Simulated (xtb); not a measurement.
# C2H5BClP (SMILES PB/C=C\Cl), run twice

Aim: a single-point energy of C2H5BClP at GFN1-xTB.

The calculation is run with xtb 6.7.1 later snapshot.

## (1) The molecule

The species is C2H5BClP (10 atoms), typed as a singlet with charge 0. SMILES: `PB/C=C\Cl`. The shape comes from GFN2-xTB, which is rough for such elements, and wasn't checked as a minimum.

Bond lengths: P1–B2 1.864 Å, B2–C3 1.542 Å, C3–C4 1.336 Å, C4–Cl5 1.711 Å, P1–H6 1.381 Å, P1–H7 1.379 Å, B2–H8 1.171 Å, C3–H9 1.086 Å, C4–H10 1.082 Å. Some angles: P1–B2–C3 119.0°, B2–C3–C4 127.1°, C3–C4–Cl5 124.0°, P1–B2–H8 119.0°, C3–B2–H8 121.7°, B2–P1–H6 101.9°, B2–P1–H7 101.6°, B2–C3–H9 118.7°, C4–C3–H9 114.2°, C3–C4–H10 123.7°.

## (2) First attempt

coord reads:

```
$coord
     -1.141545757364     -3.292753285854      2.576055755829  p
     -0.049699797078     -1.503617282842     -0.255850020013  b
      1.021926093675      1.182571711530      0.097906710517  c
      1.421111840241      2.911198684031     -1.698334662724  c
      0.804739870172      2.433211358068     -4.836300481710  cl
     -2.311399612075     -1.426516456958      3.976059355258  h
     -3.329262794582     -4.396976952257      1.687449840246  h
     -0.000907068540     -2.527622075254     -2.216440874312  h
      1.461174034083      1.826628169325      1.995550787605  h
      2.123882088728      4.793876130212     -1.326096410695  h
$end
```

Command:

```bash
$ xtb coord --gfn1 --scc --iterations 3 --chrg 0 | tee out.txt
```

The program printed:

```text
* xtb version 6.7.1
   ID    Z sym.   atoms
    1   15 p      1
    2    5 b      2
    3    6 c      3, 4
    4   17 cl     5
    5    1 h      6-10

           -------------------------------------------------
          |                Calculation Setup                |
           -------------------------------------------------

          program call               : xtb coord --gfn1 --scc --iterations 3 --chrg 0
          coordinate file            : coord
          omp threads                :                     1

########################################################################
[WARNING] Please study the warnings concerning your input carefully
-1- prog_main_parseArguments: The use of '--gfn1' is discouraged, please use '--gfn 1' next time
########################################################################

[... 6 lines left out ...]
        zeta-weighting                 0.000000
[... 33 lines left out ...]
          :  -> SCF convergence          0.1000000E-05 Eh   :
          :  -> wf. convergence          0.2000000E-04 e    :
[... 10 lines left out ...]
   *** convergence criteria cannot be satisfied within 3 iterations ***
[... 16 lines left out ...]
 SCC (total)                   0 d,  0 h,  0 min,  0.006 sec
 SCC setup                      ...        0 min,  0.000 sec (  1.127%)
 Dispersion                     ...        0 min,  0.000 sec (  0.469%)
 classical contributions        ...        0 min,  0.000 sec (  0.142%)
 integral evaluation            ...        0 min,  0.002 sec ( 28.903%)
 iterations                     ...        0 min,  0.001 sec ( 18.855%)
 molecular gradient             ...        0 min,  0.003 sec ( 48.452%)
 printout                       ...        0 min,  0.000 sec (  1.898%)

########################################################################
[ERROR] Program stopped due to fatal error
-3- Single point calculation terminated
-2- xtb_calculator_singlepoint: Electronic structure method terminated
-1- scf: Self consistent charge iterator did not converge
########################################################################
```

Standard error:

```text
ERROR STOP
Error termination. Backtrace:
abnormal termination of xtb
```

Wall time 0.026 s (1 thread of Arm Neoverse V2, shared host).

## (3) Reading the log

The run stopped without converging.

The log says `1- scf: Self consistent charge iterator did not converge`. In place of `xtb coord --gfn1 --scc --iterations 3 --chrg 0 | tee out.txt` the sound input has `xtb coord --gfn 1 --iterations 12 > run.log`. 

## (4) Second attempt

coord is that of step 2.

Command:

```bash
$ xtb coord --gfn 1 --iterations 12 > run.log
```

The program printed:

```text
* xtb version 6.7.1
   ID    Z sym.   atoms
    1   15 p      1
    2    5 b      2
    3    6 c      3, 4
    4   17 cl     5
    5    1 h      6-10

           -------------------------------------------------
          |                Calculation Setup                |
           -------------------------------------------------

          program call               : xtb coord --gfn 1 --iterations 12
          coordinate file            : coord
          omp threads                :                     1

           -------------------------------------------------
          |                 G F N 1 - x T B                 |
           -------------------------------------------------

[... 2 lines left out ...]
        zeta-weighting                 0.000000
[... 33 lines left out ...]
          :  -> SCF convergence          0.1000000E-05 Eh   :
          :  -> wf. convergence          0.2000000E-04 e    :
[... 12 lines left out ...]
   *** convergence criteria satisfied after 10 iterations ***
[... 28 lines left out ...]
         :: total energy             -15.154270325322 Eh    ::
[... 51 lines left out ...]
Topologies differ in total number of bonds
Writing topology from bond orders to xtbtopo.mol

 dipole moment from electron density (au)
     X       Y       Z
  -0.1631   0.5762   0.3836  total (Debye):    1.808

           -------------------------------------------------
          | TOTAL ENERGY              -15.154270325322 Eh   |
          | GRADIENT NORM               0.023281582450 Eh/α |
          | HOMO-LUMO GAP               2.486845617770 eV   |
           -------------------------------------------------

------------------------------------------------------------------------
------------------------------------------------------------------------
 total:
 * wall-time:     0 d,  0 h,  0 min,  0.012 sec
 *  cpu-time:     0 d,  0 h,  0 min,  0.012 sec
 * ratio c/w:     0.999 speedup
 SCF:
 * wall-time:     0 d,  0 h,  0 min,  0.007 sec
 *  cpu-time:     0 d,  0 h,  0 min,  0.007 sec
 * ratio c/w:     0.998 speedup
```

Standard error:

```text
normal termination of xtb
```

It took 0.022 s on 1 thread of Arm Neoverse V2, shared host.

## (5) What came out

Level: GFN1-xTB.

| quantity | value |
| --- | --- |
| total energy | -15.15427 Eh |
| dipole moment | 1.81 D |
| HOMO energy | -10.82 eV |
| LUMO energy | -8.34 eV |
| HOMO–LUMO gap | 2.49 eV |
| dispersion energy | -10.41 kJ/mol |
